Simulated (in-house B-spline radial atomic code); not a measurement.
# Cs¹⁴⁺: a test of the box radius

How far can the box radius be changed before the Cs¹⁴⁺ run goes wrong?

The numbers are computed with in-house B-spline radial atomic code version 1 (scalar-relativistic (spin-free one-electron X2C) PBEsol, spherical fractional occupations, Fermi nucleus, basis-set limit), except any that are marked as measured or tabulated.

**1. The atom as given**

* element: caesium (Z = 55)
* charge: +14
* electrons: 41
* configuration: [Kr] 4d5
* Hamiltonian: scalar-relativistic (X2C)
* nucleus: Fermi, rms radius 4.804 fm

Outer shells as boxes (Hund's rule):

[Kr] 4d5
```
[Kr] core
4d [↑ ][↑ ][↑ ][↑ ][↑ ]
```

The boxes only draw the filling; these runs are spin-restricted and spherical.

A run counts as converged when the orbital gradient is under the tolerance times 55 hartree (or under the basis's noise floor) and the energy moved by less than 1e-8 hartree times the root of its size. Energy differences under 2e-05 hartree are noise.

Settings of the run:

```ini
Z = 55
electrons = 41.0
configuration = [Kr] 4d5
hamiltonian = x2c
method = pbesol
spin_polarised = False
nucleus = fermi
rms_radius = 4.8041
mass_number = 133
atomic_mass = 132.905451958
speed_of_light = 137.035999084
knot_spacing = 0.22
spline_order = 8
gauss_points = 12
box_radius = 4.08
max_iterations = 70
damping = 0.5
damped_steps = 3
diis_vectors = 10
tolerance = 1e-08
start = Thomas-Fermi
```

The reference is known from an earlier run: -7713.469355 hartree in all. Up to eight levels, counted from the top:

| orbital | occupation | energy (eV) | <r> (bohr) |
| --- | --- | --- | --- |
| 2s | 2 | -5904.17 | 0.1116 |
| 2p | 6 | -5333.81 | 0.09787 |
| 3s | 2 | -1457.72 | 0.2980 |
| 3p | 6 | -1273.56 | 0.2956 |
| 3d | 10 | -1001.83 | 0.2720 |
| 4s | 2 | -490.12 | 0.6675 |
| 4p | 6 | -428.09 | 0.6980 |
| 4d | 5 | -336.06 | 0.7436 |

**2. Box radius 0.16**

Settings: those of step 1 with these lines changed.

```diff
@@ -14,3 +14,3 @@
 gauss_points = 12
-box_radius = 4.08
+box_radius = 0.16
 max_iterations = 70
```

The run is started by

```bash
$ python run_scf.py task.json out
```

The settings of every run stand in task.json; they run in order.

From the run's result record (rounded, not every field):

```text
{
  "status": "converged",
  "warnings": ["1s reaches the box edge", "2s has a positive eigenvalue: unbound, held by the box", "2p has a positive eigenvalue: unbound, held by the box", "3s has a positive eigenvalue: unbound, held by the box", "3p has a positive eigenvalue: unbound, held by the box", "3d has a positive eigenvalue: unbound, held by the box", "4s has a positive eigenvalue: unbound, held by the box", "4p has a positive eigenvalue: unbound, held by the box", "4d has a positive eigenvalue: unbound, held by the box"],
  "scf [iteration, energy, orbital gradient]": [
    [1, 19917.3438186, 12.8],
    [2, 19870.085312, 0.424],
    [3, 19870.0267267, 0.204],
    [4, 19870.0132689, 0.0983],
    [5, 19870.0092645, 0.00369],
    [6, 19870.0092575, 4.57e-06],
    [7, 19870.0092575, 7.59e-09]
  ],
  "energy [hartree]": {"total": 19870.0092575, "kinetic": 51673.1017767, "nuclear": -40197.7596239, "coulomb": 8936.06375938, "xc": -541.396654742},
  "orbitals [hartree, bohr; first row names the columns]": [
    ["name", "occ", "eps", "<r>"],
    ["1s", 2.0, -981.57306, 0.026287],
    ["2s", 2.0, 79.790865, 0.085761],
    ["2p", 6.0, 85.222339, 0.078909],
    ["3s", 2.0, 828.76529, 0.086515],
    ["3p", 6.0, 684.42365, 0.084338],
    ["3d", 10.0, 426.74702, 0.098107],
    ["4s", 2.0, 1935.68, 0.083693],
    ["4p", 6.0, 1645.8783, 0.082868],
    ["4d", 5.0, 1229.1227, 0.089033]
  ],
  "sum_r [bohr^k]": {"-1": 742.8056, "1": 3.467439, "2": 0.3503353},
  "energy_minus_base [hartree]": 27583.4786
}
```

Run time: 0.07 s. Hardware: 1 thread, shared host.

energy_minus_base is the energy less that of the reference run.

It converged, but the warnings show orbitals that are unbound or carry amplitude at the edge of the box (from a small box or a coarse basis), so the numbers can't be trusted as the atom's.

**3. Box radius 0.24**

Settings: those of step 2 with these lines changed.

```diff
@@ -14,3 +14,3 @@
 gauss_points = 12
-box_radius = 0.16
+box_radius = 0.24
 max_iterations = 70
```

From the record:

```text
{
  "status": "converged",
  "warnings": ["2s reaches the box edge", "2p reaches the box edge", "3s has a positive eigenvalue: unbound, held by the box", "3p has a positive eigenvalue: unbound, held by the box", "3d has a positive eigenvalue: unbound, held by the box", "4s has a positive eigenvalue: unbound, held by the box", "4p has a positive eigenvalue: unbound, held by the box", "4d has a positive eigenvalue: unbound, held by the box"],
  "scf [iteration, energy, orbital gradient]": [
    [1, 2027.45988853, 7.17],
    [2, 1994.05405039, 0.382],
    [3, 1993.95603142, 0.18],
    [4, 1993.93449942, 0.0848],
    [5, 1993.9284682, 0.00494],
    [6, 1993.92844388, 9.31e-06],
    [7, 1993.92844388, 1.97e-08]
  ],
  "energy [hartree]": {"total": 1993.92844388, "kinetic": 26164.4235262, "nuclear": -29998.3765232, "coulomb": 6209.85331343, "xc": -381.971872517},
  "orbitals [hartree, bohr; first row names the columns]": [
    ["name", "occ", "eps", "<r>"],
    ["1s", 2.0, -1131.6098, 0.025787],
    ["2s", 2.0, -84.581796, 0.11021],
    ["2p", 6.0, -57.013516, 0.099615],
    ["3s", 2.0, 230.74892, 0.13555],
    ["3p", 6.0, 207.62662, 0.13069],
    ["3d", 10.0, 142.69321, 0.14233],
    ["4s", 2.0, 722.53274, 0.12984],
    ["4p", 6.0, 638.91316, 0.12659],
    ["4d", 5.0, 488.58826, 0.13252]
  ],
  "sum_r [bohr^k]": {"-1": 554.3592, "1": 5.030027, "2": 0.7507092},
  "energy_minus_base [hartree]": 9707.3978
}
```

Run time: 0.07 s. Hardware: 1 thread, shared host.

It converged, but the warnings show orbitals that are unbound or carry amplitude at the edge of the box (from a small box or a coarse basis), so the numbers can't be trusted as the atom's.

**4. Box radius 0.41**

Settings: those of step 3 with these lines changed.

```diff
@@ -14,3 +14,3 @@
 gauss_points = 12
-box_radius = 0.24
+box_radius = 0.41
 max_iterations = 70
```

From the record:

```text
{
  "status": "converged",
  "warnings": ["2s reaches the box edge", "2p reaches the box edge", "3s reaches the box edge", "3p has a positive eigenvalue: unbound, held by the box", "3d has a positive eigenvalue: unbound, held by the box", "4s has a positive eigenvalue: unbound, held by the box", "4p has a positive eigenvalue: unbound, held by the box", "4d has a positive eigenvalue: unbound, held by the box"],
  "scf [iteration, energy, orbital gradient]": [
    [1, -5786.28884028, 2.76],
    [2, -5801.1992497, 0.34],
    [3, -5801.37893715, 0.15],
    [4, -5801.4134771, 0.066],
    [5, -5801.42154728, 0.00801],
    [6, -5801.42167498, 2.93e-05],
    [7, -5801.42167498, 7.64e-08]
  ],
  "energy [hartree]": {"total": -5801.42167498, "kinetic": 12935.0627451, "nuclear": -22536.9352109, "coulomb": 4059.66374651, "xc": -259.21295567},
  "orbitals [hartree, bohr; first row names the columns]": [
    ["name", "occ", "eps", "<r>"],
    ["1s", 2.0, -1251.1663, 0.025557],
    ["2s", 2.0, -162.15373, 0.1156],
    ["2p", 6.0, -138.60509, 0.10243],
    ["3s", 2.0, -2.7153769, 0.23641],
    ["3p", 6.0, 3.8701797, 0.23038],
    ["3d", 10.0, 10.159187, 0.21963],
    ["4s", 2.0, 146.093, 0.23331],
    ["4p", 6.0, 139.72017, 0.22694],
    ["4d", 5.0, 116.82624, 0.22525]
  ],
  "sum_r [bohr^k]": {"-1": 417.3113, "1": 7.902795, "2": 1.935389},
  "energy_minus_base [hartree]": 1912.04768
}
```

Wall time 0.07 s (1 thread, shared host).

It converged, but the warnings show orbitals that are unbound or carry amplitude at the edge of the box (from a small box or a coarse basis), so the numbers can't be trusted as the atom's.

**5. Box radius 0.61**

Settings: those of step 4 with these lines changed.

```diff
@@ -14,3 +14,3 @@
 gauss_points = 12
-box_radius = 0.41
+box_radius = 0.61
 max_iterations = 70
```

From the record:

```text
{
  "status": "converged",
  "warnings": ["2s reaches the box edge", "2p reaches the box edge", "3s reaches the box edge", "3p reaches the box edge", "3d reaches the box edge", "4s has a positive eigenvalue: unbound, held by the box", "4p has a positive eigenvalue: unbound, held by the box", "4d has a positive eigenvalue: unbound, held by the box"],
  "scf [iteration, energy, orbital gradient]": [
    [1, -7278.48299635, 0.915],
    [2, -7280.77807245, 0.189],
    [3, -7280.8729116, 0.0742],
    [4, -7280.8872767, 0.0291],
    [5, -7280.88971235, 0.00629],
    [6, -7280.88983873, 1.94e-05],
    [7, -7280.88983873, 3.62e-07]
  ],
  "energy [hartree]": {"total": -7280.88983873, "kinetic": 9624.35338207, "nuclear": -19889.1704344, "coulomb": 3195.83953049, "xc": -211.912316875},
  "orbitals [hartree, bohr; first row names the columns]": [
    ["name", "occ", "eps", "<r>"],
    ["1s", 2.0, -1295.9253, 0.025507],
    ["2s", 2.0, -194.25106, 0.11268],
    ["2p", 6.0, -172.5729, 0.099076],
    ["3s", 2.0, -37.965898, 0.29481],
    ["3p", 6.0, -30.882615, 0.2909],
    ["3d", 10.0, -20.141897, 0.26968],
    ["4s", 2.0, 22.696715, 0.36274],
    ["4p", 6.0, 25.409344, 0.35476],
    ["4d", 5.0, 25.701546, 0.34354]
  ],
  "sum_r [bohr^k]": {"-1": 368.8837, "1": 10.47444, "2": 3.59417},
  "energy_minus_base [hartree]": 432.579516
}
```

Run time: 0.07 s. Hardware: 1 thread, shared host.

It converged, but the warnings show orbitals that are unbound or carry amplitude at the edge of the box (from a small box or a coarse basis), so the numbers can't be trusted as the atom's.

**6. Box radius 0.82**

Settings: those of step 5 with these lines changed.

```diff
@@ -14,3 +14,3 @@
 gauss_points = 12
-box_radius = 0.61
+box_radius = 0.82
 max_iterations = 70
```

From the record:

```text
{
  "status": "converged",
  "warnings": ["3s reaches the box edge", "3p reaches the box edge", "3d reaches the box edge", "4s reaches the box edge", "4p reaches the box edge", "4d has a positive eigenvalue: unbound, held by the box"],
  "scf [iteration, energy, orbital gradient]": [
    [1, -7600.6470473, 0.805],
    [2, -7602.3842844, 0.0905],
    [3, -7602.42244011, 0.0316],
    [4, -7602.42726252, 0.0116],
    [5, -7602.42793539, 0.00364],
    [6, -7602.42799213, 0.000102],
    [7, -7602.42799215, 2.44e-06],
    [8, -7602.42799215, 1.03e-08]
  ],
  "energy [hartree]": {"total": -7602.42799215, "kinetic": 8687.41466815, "nuclear": -18938.5618719, "coulomb": 2842.19553156, "xc": -193.476319998},
  "orbitals [hartree, bohr; first row names the columns]": [
    ["name", "occ", "eps", "<r>"],
    ["1s", 2.0, -1312.3611, 0.025495],
    ["2s", 2.0, -207.44395, 0.11192],
    ["2p", 6.0, -186.26445, 0.098227],
    ["3s", 2.0, -46.682552, 0.30311],
    ["3p", 6.0, -39.86541, 0.30145],
    ["3d", 10.0, -29.563591, 0.27927],
    ["4s", 2.0, -6.7933822, 0.49262],
    ["4p", 6.0, -3.7228928, 0.48715],
    ["4d", 5.0, 0.016796035, 0.47352]
  ],
  "sum_r [bohr^k]": {"-1": 351.5297, "1": 12.34757, "2": 5.295848},
  "energy_minus_base [hartree]": 111.041363
}
```

Wall time 0.08 s (1 thread, shared host).

It converged, but the warnings show orbitals that are unbound or carry amplitude at the edge of the box (from a small box or a coarse basis), so the numbers can't be trusted as the atom's.

**7. Box radius 1.22**

Settings: those of step 6 with these lines changed.

```diff
@@ -14,3 +14,3 @@
 gauss_points = 12
-box_radius = 0.82
+box_radius = 1.22
 max_iterations = 70
```

From the record:

```text
{
  "status": "converged",
  "warnings": ["3s reaches the box edge", "3p reaches the box edge", "3d reaches the box edge", "4s reaches the box edge", "4p reaches the box edge", "4d reaches the box edge"],
  "scf [iteration, energy, orbital gradient]": [
    [1, -7692.90786573, 0.999],
    [2, -7702.94563718, 0.416],
    [3, -7704.02438215, 0.121],
    [4, -7704.13224335, 0.0354],
    [5, -7704.14285083, 0.0163],
    [6, -7704.14445944, 0.000428],
    [7, -7704.14446109, 4.25e-06],
    [8, -7704.14446109, 7.57e-08]
  ],
  "energy [hartree]": {"total": -7704.14446109, "kinetic": 8283.27600027, "nuclear": -18424.4214361, "coulomb": 2619.65802149, "xc": -182.657046696},
  "orbitals [hartree, bohr; first row names the columns]": [
    ["name", "occ", "eps", "<r>"],
    ["1s", 2.0, -1321.3919, 0.02549],
    ["2s", 2.0, -215.22576, 0.11163],
    ["2p", 6.0, -194.23974, 0.097909],
    ["3s", 2.0, -52.159565, 0.29891],
    ["3p", 6.0, -45.388035, 0.29676],
    ["3d", 10.0, -35.361604, 0.27351],
    ["4s", 2.0, -16.776938, 0.63299],
    ["4p", 6.0, -14.34357, 0.6447],
    ["4d", 5.0, -10.678008, 0.64939]
  ],
  "sum_r [bohr^k]": {"-1": 342.1567, "1": 14.35631, "2": 7.817723},
  "energy_minus_base [hartree]": 9.3248937
}
```

Wall time 0.09 s (1 thread, shared host).

It converged, but the warnings show orbitals that are unbound or carry amplitude at the edge of the box (from a small box or a coarse basis), so the numbers can't be trusted as the atom's.

**8. Box radius 2.04**

Settings: those of step 7 with these lines changed.

```diff
@@ -14,3 +14,3 @@
 gauss_points = 12
-box_radius = 1.22
+box_radius = 2.04
 max_iterations = 70
```

From the record:

```text
{
  "status": "converged",
  "warnings": ["4s reaches the box edge", "4p reaches the box edge", "4d reaches the box edge"],
  "scf [iteration, energy, orbital gradient]": [
    [1, -7692.82931803, 1.2],
    [2, -7709.89317215, 0.59],
    [3, -7713.12589213, 0.154],
    [4, -7713.40860979, 0.0424],
    [5, -7713.42982838, 0.0219],
    [6, -7713.4345461, 0.00113],
    [7, -7713.43455862, 5.42e-06],
    [8, -7713.43455862, 9.98e-08]
  ],
  "energy [hartree]": {"total": -7713.43455862, "kinetic": 8220.40095876, "nuclear": -18319.4853914, "coulomb": 2565.84603388, "xc": -180.196159847},
  "orbitals [hartree, bohr; first row names the columns]": [
    ["name", "occ", "eps", "<r>"],
    ["1s", 2.0, -1323.2715, 0.025489],
    ["2s", 2.0, -216.95534, 0.11159],
    ["2p", 6.0, -195.99472, 0.097866],
    ["3s", 2.0, -53.553626, 0.29803],
    ["3p", 6.0, -46.785848, 0.29565],
    ["3d", 10.0, -36.7998, 0.272],
    ["4s", 2.0, -18.000028, 0.66747],
    ["4p", 6.0, -15.720154, 0.69758],
    ["4d", 5.0, -12.334185, 0.74094]
  ],
  "sum_r [bohr^k]": {"-1": 340.2471, "1": 15.1764, "2": 9.222418},
  "energy_minus_base [hartree]": 0.0347961684
}
```

Wall time 0.09 s (1 thread, shared host).

It converged, but the warnings show orbitals that are unbound or carry amplitude at the edge of the box (from a small box or a coarse basis), so the numbers can't be trusted as the atom's.

**9. Box radius 8.16**

Settings: those of step 8 with these lines changed.

```diff
@@ -14,3 +14,3 @@
 gauss_points = 12
-box_radius = 2.04
+box_radius = 8.16
 max_iterations = 70
```

From the record:

```text
{
  "status": "converged",
  "scf [iteration, energy, orbital gradient]": [
    [1, -7692.23105744, 1.26],
    [2, -7709.77191913, 0.598],
    [3, -7713.14508827, 0.163],
    [4, -7713.44208955, 0.0472],
    [5, -7713.46434224, 0.0222],
    [6, -7713.46933926, 0.0013],
    [7, -7713.46935333, 4.16e-06],
    [8, -7713.46935333, 5.32e-08]
  ],
  "energy [hartree]": {"total": -7713.46935333, "kinetic": 8219.91590012, "nuclear": -18318.4234241, "coulomb": 2565.20670375, "xc": -180.168533119},
  "orbitals [hartree, bohr; first row names the columns]": [
    ["name", "occ", "eps", "<r>"],
    ["1s", 2.0, -1323.2909, 0.025489],
    ["2s", 2.0, -216.97433, 0.11159],
    ["2p", 6.0, -196.01385, 0.097866],
    ["3s", 2.0, -53.570099, 0.29803],
    ["3p", 6.0, -46.802348, 0.29564],
    ["3d", 10.0, -36.816645, 0.27199],
    ["4s", 2.0, -18.01164, 0.66754],
    ["4p", 6.0, -15.732095, 0.69799],
    ["4d", 5.0, -12.349797, 0.74365]
  ],
  "sum_r [bohr^k]": {"-1": 340.2278, "1": 15.19238, "2": 9.25989},
  "energy_minus_base [hartree]": 1.45649574e-06
}
```

It took 0.1 s on 1 thread, shared host.

**10. Box radius 16.32**

Settings: those of step 9 with these lines changed.

```diff
@@ -14,3 +14,3 @@
 gauss_points = 12
-box_radius = 8.16
+box_radius = 16.32
 max_iterations = 70
```

From the record:

```text
{
  "status": "converged",
  "scf [iteration, energy, orbital gradient]": [
    [1, -7692.23105711, 1.26],
    [2, -7709.77191862, 0.598],
    [3, -7713.14508754, 0.163],
    [4, -7713.44208881, 0.0472],
    [5, -7713.46434152, 0.0222],
    [6, -7713.46933853, 0.0013],
    [7, -7713.46935261, 4.15e-06],
    [8, -7713.46935261, 5.32e-08]
  ],
  "energy [hartree]": {"total": -7713.46935261, "kinetic": 8219.91589782, "nuclear": -18318.4234183, "coulomb": 2565.20670062, "xc": -180.168532788},
  "orbitals [hartree, bohr; first row names the columns]": [
    ["name", "occ", "eps", "<r>"],
    ["1s", 2.0, -1323.2909, 0.025489],
    ["2s", 2.0, -216.97433, 0.11159],
    ["2p", 6.0, -196.01385, 0.097866],
    ["3s", 2.0, -53.570099, 0.29803],
    ["3p", 6.0, -46.802348, 0.29564],
    ["3d", 10.0, -36.816645, 0.27199],
    ["4s", 2.0, -18.01164, 0.66754],
    ["4p", 6.0, -15.732095, 0.69799],
    ["4d", 5.0, -12.349797, 0.74365]
  ],
  "sum_r [bohr^k]": {"-1": 340.2278, "1": 15.19239, "2": 9.259891},
  "energy_minus_base [hartree]": 2.18055811e-06
}
```

Run time: 0.11 s. Hardware: 1 thread, shared host.

**11. What each setting did**

| run | outcome | iterations | energy less the reference (hartree) |
| --- | --- | --- | --- |
| reference | converged | 8 | 0 |
| box radius 0.16 | converged | 7 | +2.76e+04 |
| box radius 0.24 | converged | 7 | +9.71e+03 |
| box radius 0.41 | converged | 7 | +1.91e+03 |
| box radius 0.61 | converged | 7 | +433 |
| box radius 0.82 | converged | 8 | +111 |
| box radius 1.22 | converged | 8 | +9.32 |
| box radius 2.04 | converged | 8 | +0.0348 |
| box radius 8.16 | converged | 8 | below noise |
| box radius 16.32 | converged | 8 | below noise |

Of 9 changed inputs, 2 gave the reference energy within 2e-05 hartree and 7 converged to another value. The worst converged miss is +2.76e+04 hartree (box radius 0.16): so small a box squeezes the electrons and raises the energy.
